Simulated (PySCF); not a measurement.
**InF (SMILES [F][In]): levels of theory compared**

Aim: a comparison of 6 runs (B2PLYP/def2-TZVPP, B3LYP/def2-TZVPP, TPSS/def2-TZVPP, wB97M-V/def2-TZVPP, wB97X/def2-TZVPP, SCS-MP2/def2-TZVPP) of InF. 

The calculation is run with PySCF 2.14.0.

2 further runs of the same task are left out: 2 set aside as unsound or not needed.

### Step 1. The structure to begin with

The species is InF (2 atoms), meant as a singlet with charge 0. As SMILES, `[F][In]`. The F1–In2 distance was set to 2.633 Å, away from the relaxed value.

Bond lengths: F1–In2 2.633 Å.

### Step 2. The energy at B2PLYP/def2-TZVPP (core potential) (run 1)

File job.py:

```python
from pyscf import gto, dft, mp

system = gto.Mole()
system.atom = '''
F        0.000000       0.000000      -0.607610
In       0.000000       0.000000       2.025490
'''
system.ecp = {'In': 'def2-svp'}
system.basis = 'def2-tzvpp'
system.spin = 0
system.max_memory = 1860
system.verbose = 3
system.build()

mf = dft.RKS(system, xc='0.53*HF + 0.47*B88, 0.73*LYP')
mf.conv_tol = 1e-10
mf.grids.level = 5
mf.kernel()
if not mf.converged:
    mf = mf.newton().run(mf.mo_coeff, mf.mo_occ)

pt = mp.MP2(mf, frozen=5).run()
e_tot = mf.e_tot + 0.27 * pt.e_corr
print('PT2 part  %.8f' % (0.27 * pt.e_corr))
print('Final energy', e_tot)
```

Started as:

```
$ OMP_NUM_THREADS=1 python job.py
```

Standard output:

```text
converged SCF energy = -289.604290181933
E(RMP2) = -290.238707052692  E_corr = -0.634416870759335
E(SCS-RMP2) = -290.199226205889  E_corr = -0.594936023955838
PT2 part  -0.17129256
Final energy -289.7755827370377
```

Wall time 22 s (1 thread of Intel Xeon at 2.50GHz (Skylake/Cascade Lake), shared host); peak memory 0.37 GiB.

### Step 3. A single-point energy at B3LYP/def2-TZVPP (core potential) (run 2)

File run.py:

```python
from pyscf import gto, dft

system = gto.M(
    atom='''
F      0.000000     0.000000    -1.148216
In     0.000000     0.000000     3.827621
''',
    charge=0,
    max_memory=1860,
    ecp={'In': 'def2-svp'},
    basis='def2-tzvpp',
    unit='bohr',
    spin=0,
    verbose=3,
)

mf = dft.RKS(system, xc='b3lyp')
mf.grids.level = 5
mf.conv_tol = 1e-10
mf.kernel()
if not mf.converged:
    mf = mf.newton().run(mf.mo_coeff, mf.mo_occ)

etot = mf.e_tot
print('E = %.10f Eh' % etot)
```

Started as:

```
$ OMP_NUM_THREADS=1 python run.py
```

Standard output:

```text
converged SCF energy = -290.112568083725
E = -290.1125680837 Eh
```

Run time: 23 s. Hardware: 1 thread of Intel Xeon at 2.50GHz (Skylake/Cascade Lake), shared host; peak memory 0.37 GiB.

Runs 3 to 4 aren't shown in full; the table further down has their settings and results.

### Step 4. The energy at wB97X/def2-TZVPP (core potential) (run 5)

File calc.py:

```python
from pyscf import gto, dft

mol = gto.M(
    atom='''
F        0.000000       0.000000      -0.607610
In       0.000000       0.000000       2.025490
''',
    ecp={'In': 'def2-svp'},
    max_memory=1860,
    charge=0,
    basis='def2-tzvpp',
    verbose=3,
)

calc0 = dft.RKS(mol, xc='wb97x')
calc0.conv_tol = 1e-10
calc0.grids.level = 5
calc0.kernel()
if not calc0.converged:
    calc0 = calc0.newton().run(calc0.mo_coeff, calc0.mo_occ)

e_tot = calc0.e_tot
print('E(%s) = %.9f' % ('WB97X', e_tot))
```

Started as:

```
$ OMP_NUM_THREADS=1 python calc.py
```

Standard output:

```text
converged SCF energy = -290.04905447501
E(WB97X) = -290.049054475
```

Run time: 44 s. Hardware: 1 thread of Intel Xeon at 2.50GHz (Skylake/Cascade Lake), shared host; peak memory 0.37 GiB.

### Step 5. The energy at SCS-MP2/def2-TZVPP (core potential) (run 6)

File job.py:

```python
from pyscf import gto, mp

mol = gto.M(
    atom=[
    ('F', (0.000000, 0.000000, -0.607610)),
    ('In', (0.000000, 0.000000, 2.025490)),
],
    verbose=4,
    basis='def2-tzvpp',
    spin=0,
    ecp={'In': 'def2-svp'},
    charge=0,
    max_memory=1860,
)

mf = mol.RHF()
mf.conv_tol = 1e-10
mf.kernel()
if not mf.converged:
    mf = mf.newton().run(mf.mo_coeff, mf.mo_occ)

pt = mp.MP2(mf, frozen=5).run()
e_final = mf.e_tot + 1.2 * pt.e_corr_os + pt.e_corr_ss / 3
print(f'total energy: {e_final:.8f} hartree')
```

Started as:

```
$ OMP_NUM_THREADS=1 python job.py
```

Standard output:

```text
PySCF version 2.14.0

[INPUT] num. atoms = 2
[INPUT] num. electrons = 30
[INPUT] charge = 0
[INPUT] spin (= nelec alpha-beta = 2S) = 0
[INPUT] symmetry False subgroup None
[INPUT] Mole.unit = angstrom
[INPUT] Symbol           X                Y                Z      unit          X                Y                Z       unit  Magmom
[INPUT]  1 F      0.000000000000   0.000000000000  -0.607610000000 AA    0.000000000000   0.000000000000  -1.148216490547 Bohr   0.0
[INPUT]  2 In     0.000000000000   0.000000000000   2.025490000000 AA    0.000000000000   0.000000000000   3.827621368045 Bohr   0.0

nuclear repulsion = 37.983552794759
number of shells = 27
number of NR pGTOs = 137
number of NR cGTOs = 81
basis = def2-tzvpp
ecp = {'In': 'def2-svp'}

[... 41 lines left out ...]
converged SCF energy = -288.700476380595
[... 1 line left out ...]
******** <class 'pyscf.mp.mp2.RMP2'> ********
nocc = 10, nmo = 76
frozen orbitals 5
E(RMP2) = -289.225285931129  E_corr = -0.524809550533837
E(SCS-RMP2) = -289.192485333042  E_corr = -0.492008952447045
E_corr(same-spin) = -0.158956740223338
E_corr(oppo-spin) = -0.365852810310499
total energy: -289.19248533 hartree
```

Wall time 4.5 s (1 thread of Intel Xeon at 2.50GHz (Skylake/Cascade Lake), shared host); peak memory 0.18 GiB.

### Step 6. All runs side by side

```tsv
run	level	frozen core orbitals	nlc grid	energy (Eh)	dipole moment (D) of the reference	HOMO energy (eV)	LUMO energy (eV)	wall time
1	B2PLYP/def2-TZVPP (core potential)	5	–	-289.775583	7.71	-8.51	-1.60	22 s
2	B3LYP/def2-TZVPP (core potential)	–	–	-290.112568	7.18	-6.87	-2.66	23 s
3	TPSS/def2-TZVPP (core potential)	–	–	-289.967584	6.70	-5.57	-2.86	39 s
4	wB97M-V/def2-TZVPP (core potential)	–	1	-289.957608	7.36	-9.45	-0.84	72 s
5	wB97X/def2-TZVPP (core potential)	–	–	-290.049054	7.44	-9.52	-0.71	44 s
6	SCS-MP2/def2-TZVPP (core potential)	5	–	-289.192485	8.05	-10.60	-0.19	4.5 s
```

### Step 7. Results

| quantity | value |
| --- | --- |
| run 6: total energy | -289.19249 Eh |
| run 6: dipole moment (Hartree–Fock density) | 8.05 D |
| run 6: HOMO energy (Hartree–Fock orbitals) | -10.60 eV |
| run 6: LUMO energy (Hartree–Fock orbitals) | -0.19 eV |
| run 6: HOMO–LUMO gap (Hartree–Fock orbitals) | 10.41 eV |
| run 6: correlation energy (5 core orbitals frozen) | -492.0 mEh |

Over runs 1, 2, 3, 4, 5 the dipole moment (its size) runs from 6.70 D (TPSS/def2-TZVPP) to 7.71 D (B2PLYP/def2-TZVPP). A double hybrid's value is that of its SCF part. Over runs 1, 2, 3, 4, 5 the HOMO–LUMO gap runs from 2.71 eV (TPSS/def2-TZVPP) to 8.81 eV (wB97X/def2-TZVPP). Totals of different functionals can't be ranked against each other. All runs together took 3.4 min, the longest 72 s.
